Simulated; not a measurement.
**C2H8OSSi2: molecular dynamics**

Aim: follow the molecule's vibrations and see whether its bonds hold. The start is relaxed first. Runs: 118 steps of 0.5 fs under a Langevin thermostat at 1500 K; 150 steps of 0.25 fs at constant energy, with velocities drawn for 200 K. SMILES of the start: C[SiH]1OC[SiH2]S1.

All numbers below are computed with an electronic-structure code (UKS PBE-D4/STO-3G).

## 1. The structure to begin with

Bond lengths: C1–Si2 1.791 Å, Si2–O3 1.658 Å, O3–C4 1.535 Å, C4–Si5 1.812 Å, Si2–S6 2.162 Å, Si5–S6 2.156 Å, C1–H7 1.075 Å, C1–H8 1.075 Å, C1–H9 1.156 Å, Si2–H10 1.501 Å, C4–H11 1.134 Å, C4–H12 1.080 Å, Si5–H13 1.479 Å, Si5–H14 1.437 Å. Angles (14 of 26 angles, heavy atoms first): C1–Si2–O3 111.8°, C1–Si2–S6 109.1°, O3–Si2–S6 108.0°, Si2–O3–C4 112.6°, O3–C4–Si5 114.6°, C4–Si5–S6 105.1°, Si2–S6–Si5 89.6°, C1–Si2–H10 113.3°, O3–Si2–H10 107.8°, S6–Si2–H10 106.6°, Si2–C1–H7 114.8°, Si2–C1–H8 112.7°, Si2–C1–H9 109.9°, O3–C4–H11 102.7°.

Structure file:

```xyz
14

C    -2.0461    0.6626   -1.3257
Si   -0.8262    0.5118   -0.0226
O    -0.5194   -1.0736    0.3539
C     0.8727   -1.2744    0.9689
Si    2.1248   -0.0954    0.3995
S     1.0255    1.4125   -0.6808
H    -1.7654    0.2112   -2.2600
H    -3.0120    0.2908   -1.0346
H    -2.2688    1.7788   -1.5291
H    -1.2207    1.2161    1.2434
H     0.6626   -1.2316    2.0822
H     1.1232   -2.3030    0.7563
H     2.7561    0.5798    1.5538
H     3.0807   -0.7149   -0.4764
```

## 2. Relaxing the start

input.yaml

```yaml
crystal:
  periodic: [false, false, false]
  atoms:
    - { symbol: C, position_ang: [-2.0461, 0.6626, -1.3257] }
    - { symbol: Si, position_ang: [-0.8262, 0.5118, -0.0226] }
    - { symbol: O, position_ang: [-0.5194, -1.0736, 0.3539] }
    - { symbol: C, position_ang: [0.8727, -1.2744, 0.9689] }
    - { symbol: Si, position_ang: [2.1248, -0.0954, 0.3995] }
    - { symbol: S, position_ang: [1.0255, 1.4125, -0.6808] }
    - { symbol: H, position_ang: [-1.7654, 0.2112, -2.26] }
    - { symbol: H, position_ang: [-3.012, 0.2908, -1.0346] }
    - { symbol: H, position_ang: [-2.2688, 1.7788, -1.5291] }
    - { symbol: H, position_ang: [-1.2207, 1.2161, 1.2434] }
    - { symbol: H, position_ang: [0.6626, -1.2316, 2.0822] }
    - { symbol: H, position_ang: [1.1232, -2.303, 0.7563] }
    - { symbol: H, position_ang: [2.7561, 0.5798, 1.5538] }
    - { symbol: H, position_ang: [3.0807, -0.7149, -0.4764] }
magnetization:
  spin_polarized: true
basis:
  gaussian: { orbitals: STO-3G }
hamiltonian:
  xc: pbe
  dispersion: d4
relax:
  f_tol: 0.02
  max_steps: 40
```

Launch:

```
dft run input.yaml --threads 1 --pin off --max-ram 2048MiB --backend cpu --events-out ev --progress --plain --runs-dir out
```

Log, shortened:

```text
Warning: RAYON_NUM_THREADS=1 ignored (pool sized by the plan → 1); use --threads N
[...]
Functional definition: PBE
[...]
686 factors; integrals over basis functions are off by at most 1.2e-5 eV
[...]
mean field -30468.39006922 eV, -1119.6926828275 hartree, gradient 2.6e-5 eV, S^2 0.000000; 0 other end points of the search recorded, 0 dependent functions left out
[...]
reference -30468.39009612 eV, -1119.6926838158 hartree; 36, 36 occupied and 14, 14 virtual orbitals, 686 factors
relax step   1: F+E_penalty+E_count = -30468.81652265 eV  Δ(F+E_penalty+E_count) = +0.000e0 eV  max|allowed force component| = 3.993e0 eV/Å  Δτ_max = 0.0000 Å  (25 SCF iters, accepted)
[...]
relax step   3: F+E_penalty+E_count = -30469.48704663 eV  Δ(F+E_penalty+E_count) = -1.233e-1 eV  max|allowed force component| = 4.390e-1 eV/Å  Δτ_max = 0.0648 Å  (26 SCF iters, accepted)
[...]
relax step   5: F+E_penalty+E_count = -30469.48685880 eV  Δ(F+E_penalty+E_count) = +9.559e-3 eV  max|allowed force component| = 2.922e-1 eV/Å  Δτ_max = 0.1179 Å  (25 SCF iters, rejected (line search))
[...]
relax step   7: F+E_penalty+E_count = -30469.50214292 eV  Δ(F+E_penalty+E_count) = -7.535e-4 eV  max|allowed force component| = 7.519e-2 eV/Å  Δτ_max = 0.0374 Å  (27 SCF iters, accepted)
[...]
relax step   8: F+E_penalty+E_count = -30469.50268138 eV  Δ(F+E_penalty+E_count) = -5.385e-4 eV  max|allowed force component| = 3.576e-2 eV/Å  Δτ_max = 0.0302 Å  (27 SCF iters, accepted)
[...]
reference -30469.08283463 eV, -1119.7181414865 hartree; 36, 36 occupied and 14, 14 virtual orbitals, 686 factors
Total energy: -30469.50290376 eV, -1119.7335787423 hartree
Atom 0 at    -2.117921     0.707508    -1.341135 Å, force     0.002461    -0.001199    -0.001224 eV/Å
Atom 1 at    -0.778006     0.559994    -0.031974 Å, force    -0.003852     0.010257     0.006040 eV/Å
Atom 2 at    -0.456393    -1.139333     0.196931 Å, force     0.008684    -0.004244     0.000497 eV/Å
Atom 3 at     0.785676    -1.261832     0.989414 Å, force    -0.003155    -0.009135    -0.008050 eV/Å
Atom 4 at     2.179706    -0.061860     0.402244 Å, force     0.003820    -0.002191     0.004522 eV/Å
Atom 5 at     1.086696     1.475023    -0.588711 Å, force    -0.008676     0.012140    -0.008863 eV/Å
Atom 6 at    -1.803333     0.256007    -2.296117 Å, force    -0.002102     0.001218    -0.001909 eV/Å
Atom 7 at    -3.039998     0.199440    -1.011908 Å, force    -0.001393     0.000005    -0.001388 eV/Å
Atom 8 at    -2.366279     1.765082    -1.531550 Å, force     0.000923    -0.000027     0.000694 eV/Å
Atom 9 at    -1.272352     1.154055     1.219125 Å, force    -0.003468     0.000587    -0.000037 eV/Å
Atom 10 at     0.592391    -1.083994     2.079618 Å, force     0.002559     0.004898     0.005437 eV/Å
Atom 11 at     1.113054    -2.323270     0.900153 Å, force     0.004764    -0.001600     0.001540 eV/Å
Atom 12 at     2.941866     0.438671     1.544092 Å, force    -0.000858    -0.002711     0.001888 eV/Å
Atom 13 at     3.121892    -0.714792    -0.501382 Å, force     0.000293    -0.007999     0.000853 eV/Å
Dipole moment:     0.011117    -0.004738     0.122042 e Å
```

Run time: 94 s. Hardware: 1 thread of Arm Neoverse N1, shared host; peak memory 0.19 GiB.

Relaxation path:

| step | energy from step 1 (eV) | largest force component (eV/Å) |
| --- | --- | --- |
| 1 | 0.0000 | 3.9929 |
| 2 | -0.5472 | 1.7363 |
| 3 | -0.6705 | 0.4390 |
| 4 | -0.6799 | 0.1375 |
| 5x | -0.6703 | 0.2922 |
| 6 | -0.6849 | 0.0800 |
| 7 | -0.6856 | 0.0752 |
| 8 | -0.6862 | 0.0358 |
| 9 | -0.6864 | 0.0121 |

Step 1 is the start. 1 step was tried and not accepted (marked x).

After: Bond lengths: C1–Si2 1.879 Å, Si2–O3 1.745 Å, O3–C4 1.478 Å, C4–Si5 1.931 Å, Si2–S6 2.150 Å, Si5–S6 2.130 Å, C1–H7 1.102 Å, C1–H8 1.103 Å, C1–H9 1.103 Å, Si2–H10 1.471 Å, C4–H11 1.121 Å, C4–H12 1.114 Å, Si5–H13 1.461 Å, Si5–H14 1.460 Å. Angles (14 of 26 angles, heavy atoms first): C1–Si2–O3 107.4°, C1–Si2–S6 113.9°, O3–Si2–S6 106.8°, Si2–O3–C4 107.8°, O3–C4–Si5 113.1°, C4–Si5–S6 102.7°, Si2–S6–Si5 91.0°, C1–Si2–H10 108.7°, O3–Si2–H10 110.1°, S6–Si2–H10 109.9°, Si2–C1–H7 111.6°, Si2–C1–H8 110.6°, Si2–C1–H9 110.9°, O3–C4–H11 111.3°.

## 3. Run 1

118 steps of 0.5 fs under a Langevin thermostat at 1500 K, from the relaxed start.

input.yaml

```yaml
crystal:
  periodic: [false, false, false]
  atoms:
    - { symbol: C, position_ang: [-2.117921, 0.707508, -1.341135] }
    - { symbol: Si, position_ang: [-0.778006, 0.559994, -0.031974] }
    - { symbol: O, position_ang: [-0.456393, -1.139333, 0.196931] }
    - { symbol: C, position_ang: [0.785676, -1.261832, 0.989414] }
    - { symbol: Si, position_ang: [2.179706, -0.06186, 0.402244] }
    - { symbol: S, position_ang: [1.086696, 1.475023, -0.588711] }
    - { symbol: H, position_ang: [-1.803333, 0.256007, -2.296117] }
    - { symbol: H, position_ang: [-3.039998, 0.19944, -1.011908] }
    - { symbol: H, position_ang: [-2.366279, 1.765082, -1.53155] }
    - { symbol: H, position_ang: [-1.272352, 1.154055, 1.219125] }
    - { symbol: H, position_ang: [0.592391, -1.083994, 2.079618] }
    - { symbol: H, position_ang: [1.113054, -2.32327, 0.900153] }
    - { symbol: H, position_ang: [2.941866, 0.438671, 1.544092] }
    - { symbol: H, position_ang: [3.121892, -0.714792, -0.501382] }
magnetization:
  spin_polarized: true
basis:
  gaussian: { orbitals: STO-3G }
hamiltonian:
  xc: pbe
  dispersion: d4
md:
  timestep: 0.5
  n_steps: 118
  ensemble: nvt_langevin
  temperature: 1500.0
  initial_velocities: maxwell_boltzmann
  seed: 1848
  friction: 0.02
```

Launch:

```
dft run input.yaml --threads 1 --pin off --max-ram 2048MiB --backend cpu --events-out ev --progress --plain --runs-dir out
```

Log, shortened:

```text
Warning: RAYON_NUM_THREADS=1 ignored (pool sized by the plan → 1); use --threads N
[...]
[... 1 set-up line as earlier in the session ...]
[...]
689 factors; integrals over basis functions are off by at most 1.0e-5 eV
[...]
mean field -30469.08280255 eV, -1119.7181403075 hartree, gradient 3.4e-5 eV, S^2 0.000000; 0 other end points of the search recorded, 0 dependent functions left out
[...]
reference -30469.08282941 eV, -1119.7181412948 hartree; 36, 36 occupied and 14, 14 virtual orbitals, 689 factors
md step     0: t =     0.00 fs  T =  1392.9 K  F+E_penalty+E_count = -30469.50287170 eV  E_kin = 2.520570 eV  (25 SCF iters)
[...]
md step    14: t =     7.00 fs  T =   520.5 K  F+E_penalty+E_count = -30468.25922270 eV  E_kin = 0.941845 eV  (28 SCF iters, 3 dispersion substeps)
[...]
md step    28: t =    14.00 fs  T =   700.7 K  F+E_penalty+E_count = -30467.92237067 eV  E_kin = 1.268055 eV  (28 SCF iters, 3 dispersion substeps)
[...]
md step    42: t =    21.00 fs  T =   837.1 K  F+E_penalty+E_count = -30467.99911129 eV  E_kin = 1.514769 eV  (30 SCF iters, 3 dispersion substeps)
[...]
md step    56: t =    28.00 fs  T =  1252.4 K  F+E_penalty+E_count = -30467.86866475 eV  E_kin = 2.266362 eV  (29 SCF iters, 3 dispersion substeps)
md step    57: t =    28.50 fs  T =  1266.0 K  F+E_penalty+E_count = -30467.88227516 eV  E_kin = 2.291011 eV  (28 SCF iters, 3 dispersion substeps)
```

## 4. The log goes on: dynamics from the start

Output, continued, shortened:

```text
md step    58: t =    29.00 fs  T =  1393.6 K  F+E_penalty+E_count = -30467.92735609 eV  E_kin = 2.521869 eV  (29 SCF iters, 3 dispersion substeps)
[...]
md step    73: t =    36.50 fs  T =  1382.5 K  F+E_penalty+E_count = -30467.95076226 eV  E_kin = 2.501781 eV  (28 SCF iters, 3 dispersion substeps)
[...]
md step    88: t =    44.00 fs  T =  1122.3 K  F+E_penalty+E_count = -30467.38858028 eV  E_kin = 2.031005 eV  (27 SCF iters, 3 dispersion substeps)
[...]
md step   103: t =    51.50 fs  T =  1644.7 K  F+E_penalty+E_count = -30467.85463312 eV  E_kin = 2.976358 eV  (27 SCF iters, 3 dispersion substeps)
[...]
md step   117: t =    58.50 fs  T =  1221.5 K  F+E_penalty+E_count = -30467.62808718 eV  E_kin = 2.210429 eV  (28 SCF iters, 3 dispersion substeps)
[...]
Atom 4 at     2.117022    -0.160916     0.826846 Å, force    -0.440358     1.488442     3.091012 eV/Å
Atom 5 at     1.115884     1.010387    -0.609337 Å, force    -0.178195     0.907043    -1.018592 eV/Å
Atom 6 at    -1.822039     0.628355    -2.405580 Å, force    -1.146363     0.484375     1.282023 eV/Å
Atom 7 at    -3.235721     0.242491    -1.216303 Å, force     1.342583     2.092345    -0.466429 eV/Å
Atom 8 at    -2.431147     2.146499    -1.463222 Å, force    -0.373797    -3.318214     0.469477 eV/Å
Atom 9 at    -1.291500     1.292891     1.199568 Å, force     0.103136    -0.400228    -1.260197 eV/Å
Atom 10 at     0.385523    -1.460487     2.347838 Å, force     0.809399     0.064939    -1.195483 eV/Å
Atom 11 at     0.868596    -2.483992     0.854535 Å, force     0.183776     1.581428     0.747931 eV/Å
Atom 12 at     2.705117     0.680634     2.087915 Å, force    -1.568248    -1.221088    -1.886799 eV/Å
Atom 13 at     3.341301    -0.829455     0.564034 Å, force     0.629542    -0.714141    -1.118101 eV/Å
Dipole moment:    -0.123773    -0.023228    -0.101029 e Å
```

It took 18 min on 1 thread of Arm Neoverse N1, shared host; peak memory 0.14 GiB.

## 5. What the atoms did

One step in 9; energies are changes from step 0:

| time (fs) | T (K) | potential energy change (meV/atom) |
| --- | --- | --- |
| 0.0 | 1393 | 0.0 |
| 4.5 | 805 | 58.3 |
| 9.0 | 772 | 83.2 |
| 13.5 | 699 | 113.7 |
| 18.0 | 891 | 104.5 |
| 22.5 | 884 | 129.8 |
| 27.0 | 1312 | 117.6 |
| 31.5 | 1210 | 104.2 |
| 36.0 | 1404 | 102.0 |
| 40.5 | 1401 | 124.6 |
| 45.0 | 1183 | 148.3 |
| 49.5 | 1204 | 147.5 |
| 54.0 | 1661 | 120.2 |
| 58.5 | 1221 | 133.9 |
| 59.0 | 1314 | 130.5 |

time (fs), T (K) and a bar:
```
      0.0       1393 #######################
      2.5        815 #######
      5.0        732 #####
      7.5        555 
     10.5        987 ############
     13.0        679 ###
     15.5        742 #####
     18.0        891 #########
     20.5        865 ########
     23.0        837 ########
     25.5       1214 ##################
     28.0       1252 ###################
     31.0       1307 ####################
     33.5       1242 ###################
     36.0       1404 #######################
     38.5       1430 ########################
     41.0       1379 ######################
     43.5       1119 ###############
     46.0       1276 ####################
     48.5       1161 ################
     51.5       1645 ##############################
     54.0       1661 ##############################
     56.5       1523 ##########################
     59.0       1314 #####################
```

## 6. Frames from the trajectory

Extended XYZ, with forces in eV/Å:

```xyz
14
time_fs=8.5 T=722 dE=1.2512
C    -2.151    0.734   -1.359    1.947   -0.743    0.329
Si   -0.699    0.533   -0.028   -2.770   -0.321   -1.116
O    -0.393   -1.192    0.197   -3.013    0.665   -2.313
C     0.648   -1.253    1.081    5.771   -3.047   -0.714
Si    2.174   -0.029    0.424   -1.156    0.684    2.493
S     1.086    1.464   -0.627    0.337    0.107   -0.551
H    -1.602    0.123   -2.140   -1.516    0.543   -0.106
H    -3.189    0.351   -1.143    1.139   -0.063    0.090
H    -2.247    1.780   -1.720    0.227   -0.264    0.111
H    -1.111    0.961    1.270   -0.241    0.501    0.934
H     0.469   -0.916    2.071   -0.720    0.655    2.533
H     1.037   -2.418    1.157   -0.860    2.920   -0.126
H     2.912    0.731    1.480   -0.431   -0.662   -0.243
H     3.182   -0.615   -0.328    1.287   -0.975   -1.323
14
time_fs=17.0 T=785 dE=1.5941
C    -2.117    0.803   -1.346   -1.641   -2.239   -0.913
Si   -0.683    0.528   -0.010   -2.400   -0.308   -0.328
O    -0.469   -1.236    0.123    1.446    1.103    1.399
C     0.624   -1.214    1.203    0.469   -2.218   -1.567
Si    2.203   -0.032    0.457   -0.108    0.453    0.994
S     1.088    1.470   -0.635    0.698   -0.468   -0.077
H    -1.937    0.259   -2.358    0.695    0.620    1.704
H    -3.119    0.188   -1.029    2.296    2.419   -0.321
H    -2.294    1.869   -1.716   -0.217   -1.005    1.220
H    -0.935    0.872    1.467   -0.306    0.215   -1.415
H     0.215   -0.817    2.179    0.442    0.243   -0.336
H     0.850   -2.365    1.414    0.078    2.286   -0.552
H     2.946    0.773    1.484   -0.552   -0.764   -0.151
H     3.340   -0.511   -0.393   -0.899   -0.337    0.344
14
time_fs=25.5 T=1214 dE=1.7480
C    -2.089    0.851   -1.344   -2.374   -1.026    2.079
Si   -0.783    0.521   -0.037    1.609   -0.050   -2.388
O    -0.535   -1.231    0.092    2.270    0.259    2.562
C     0.610   -1.228    1.234   -0.144    1.948   -0.745
Si    2.238   -0.044    0.535   -1.758   -1.890   -1.961
S     1.109    1.438   -0.644    0.312   -1.302    0.792
H    -1.825    0.192   -2.200   -0.748    0.752   -0.132
H    -3.066    0.525   -0.830    1.194   -0.872   -0.971
H    -2.477    1.865   -1.536    1.521    0.445   -0.822
H    -1.050    1.029    1.230   -0.811    0.729    1.813
H     0.228   -0.506    2.120    0.678   -2.128   -1.356
H     0.898   -2.303    1.621   -0.833    1.861   -0.880
H     2.924    0.582    1.596    0.530    0.556    1.219
H     3.352   -0.770   -0.265   -1.446    0.717    0.791
14
time_fs=33.5 T=1242 dE=1.5516
C    -2.157    0.878   -1.313    0.918   -2.104   -0.346
Si   -0.879    0.535   -0.070    2.113    0.075    2.731
O    -0.552   -1.224    0.144    1.195    1.372    0.581
C     0.620   -1.137    1.131   -1.869    2.525    1.491
Si    2.272   -0.099    0.603   -4.268    1.604    2.321
S     1.122    1.334   -0.607    0.225   -0.388    0.526
H    -1.969    0.323   -2.213    0.347   -0.644   -1.063
H    -3.054    0.452   -0.915   -1.664    0.596    0.298
H    -2.092    1.890   -1.584   -0.940    2.275   -0.221
H    -1.394    1.248    1.265    0.830   -1.201   -1.727
H     0.093   -0.781    2.144    1.570    0.153   -1.679
H     0.920   -2.098    1.450    0.577   -2.798   -0.135
H     3.001    0.300    1.879   -0.717    0.050   -1.158
H     3.123   -0.943   -0.050    1.681   -1.517   -1.617
14
time_fs=42.0 T=1326 dE=1.8813
C    -2.220    0.889   -1.374    1.561   -0.388   -0.345
Si   -0.954    0.538   -0.077    3.001   -1.060   -1.375
O    -0.559   -1.159    0.241   -0.850    1.933    0.018
C     0.648   -1.076    1.087    0.277   -3.819   -0.788
Si    2.215   -0.143    0.707    0.392    0.485    0.299
S     1.143    1.202   -0.548   -0.566    1.325   -0.357
H    -2.050    0.453   -2.350   -0.299   -0.416   -0.550
H    -3.171    0.694   -0.949   -1.732   -0.790    0.233
H    -2.176    1.954   -1.459    0.031    1.491   -0.484
H    -1.564    1.348    0.877   -0.327    0.772    2.207
H     0.454   -0.966    2.126   -1.039    0.353    2.154
H     0.933   -2.143    0.963    0.452   -0.291    0.727
H     2.894    0.267    2.138   -0.951   -0.562   -2.670
H     2.986   -1.100   -0.174    0.049    0.967    0.931
14
time_fs=50.5 T=1467 dE=1.7656
C    -2.262    0.951   -1.388   -2.523   -0.926   -1.197
Si   -1.001    0.508   -0.091    2.786    2.558    1.806
O    -0.628   -1.099    0.391    0.562   -1.332    0.636
C     0.682   -1.181    1.156   -1.196   -3.161   -0.429
Si    2.151   -0.170    0.803   -0.721   -0.672   -5.530
S     1.145    1.113   -0.555   -0.840    1.139   -0.612
H    -2.097    0.585   -2.434    0.267    0.115    0.657
H    -3.338    0.636   -1.149    1.481   -0.257    0.107
H    -2.424    2.035   -1.458    0.779    0.432    0.100
H    -1.434    1.407    1.096    0.351   -1.067   -0.974
H     0.494   -1.267    2.227   -0.525    0.113    0.890
H     1.183   -2.180    0.894   -1.559    0.238    0.201
H     2.706    0.311    1.904    1.865    1.746    3.530
H     3.135   -1.081    0.066   -0.727    1.075    0.814
14
time_fs=59.0 T=1314 dE=1.8265
C    -2.310    0.943   -1.401    0.921   -0.132   -1.110
Si   -0.961    0.505   -0.085    1.632    0.799    2.557
O    -0.696   -1.125    0.555    0.200   -0.556   -0.229
C     0.666   -1.392    1.223   -2.115   -1.076    0.137
Si    2.117   -0.161    0.827   -0.440    1.488    3.091
S     1.116    1.010   -0.609   -0.178    0.907   -1.019
H    -1.822    0.628   -2.406   -1.146    0.484    1.282
H    -3.236    0.242   -1.216    1.343    2.092   -0.466
H    -2.431    2.147   -1.463   -0.374   -3.318    0.469
H    -1.292    1.293    1.200    0.103   -0.400   -1.260
H     0.386   -1.460    2.348    0.809    0.065   -1.196
H     0.869   -2.484    0.855    0.184    1.581    0.748
H     2.705    0.681    2.088   -1.568   -1.221   -1.887
H     3.341   -0.830    0.564    0.629   -0.714   -1.118
```

On run 1: Against a set 1500 K the second half averages 1356 K with a spread of 156 K. The bonds all hold.

## 7. Run 2

150 steps of 0.25 fs at constant energy, with velocities drawn for 200 K, from the relaxed start.

input.yaml: that of step 3 with these lines changed.

```diff
@@ -25,8 +25,7 @@
 md:
-  timestep: 0.5
-  n_steps: 118
-  ensemble: nvt_langevin
-  temperature: 1500.0
+  timestep: 0.25
+  n_steps: 150
+  ensemble: nve
+  temperature: 200.0
   initial_velocities: maxwell_boltzmann
-  seed: 1848
-  friction: 0.02
+  seed: 527706
```

Launch:

```
dft run input.yaml --threads 1 --pin off --max-ram 2048MiB --backend cpu --events-out ev --progress --plain --runs-dir out
```

Log, shortened:

```text
Warning: RAYON_NUM_THREADS=1 ignored (pool sized by the plan → 1); use --threads N
[...]
[... 1 set-up line as earlier in the session ...]
[...]
689 factors; integrals over basis functions are off by at most 1.0e-5 eV
[...]
mean field -30469.08280255 eV, -1119.7181403075 hartree, gradient 3.4e-5 eV, S^2 0.000000; 0 other end points of the search recorded, 0 dependent functions left out
[...]
reference -30469.08282941 eV, -1119.7181412948 hartree; 36, 36 occupied and 14, 14 virtual orbitals, 689 factors
md step     0: t =     0.00 fs  T =   200.0 K  F+E_penalty+E_count = -30469.50287170 eV  E_kin = 0.310224 eV  conserved = -30469.19264770 eV  (25 SCF iters)
[...]
md step    18: t =     4.50 fs  T =   144.3 K  F+E_penalty+E_count = -30469.41633963 eV  E_kin = 0.223789 eV  conserved = -30469.19255074 eV  (21 SCF iters)
[...]
md step    36: t =     9.00 fs  T =   105.9 K  F+E_penalty+E_count = -30469.35675841 eV  E_kin = 0.164274 eV  conserved = -30469.19248434 eV  (22 SCF iters)
[...]
md step    54: t =    13.50 fs  T =    81.0 K  F+E_penalty+E_count = -30469.31811565 eV  E_kin = 0.125659 eV  conserved = -30469.19245707 eV  (21 SCF iters)
[...]
md step    72: t =    18.00 fs  T =    78.5 K  F+E_penalty+E_count = -30469.31415455 eV  E_kin = 0.121744 eV  conserved = -30469.19241052 eV  (26 SCF iters)
md step    73: t =    18.25 fs  T =    82.5 K  F+E_penalty+E_count = -30469.32038665 eV  E_kin = 0.127950 eV  conserved = -30469.19243648 eV  (21 SCF iters)
md step    74: t =    18.50 fs  T =    86.7 K  F+E_penalty+E_count = -30469.32699197 eV  E_kin = 0.134527 eV  conserved = -30469.19246502 eV  (23 SCF iters)
```

(Continued in part 2 of 2.)
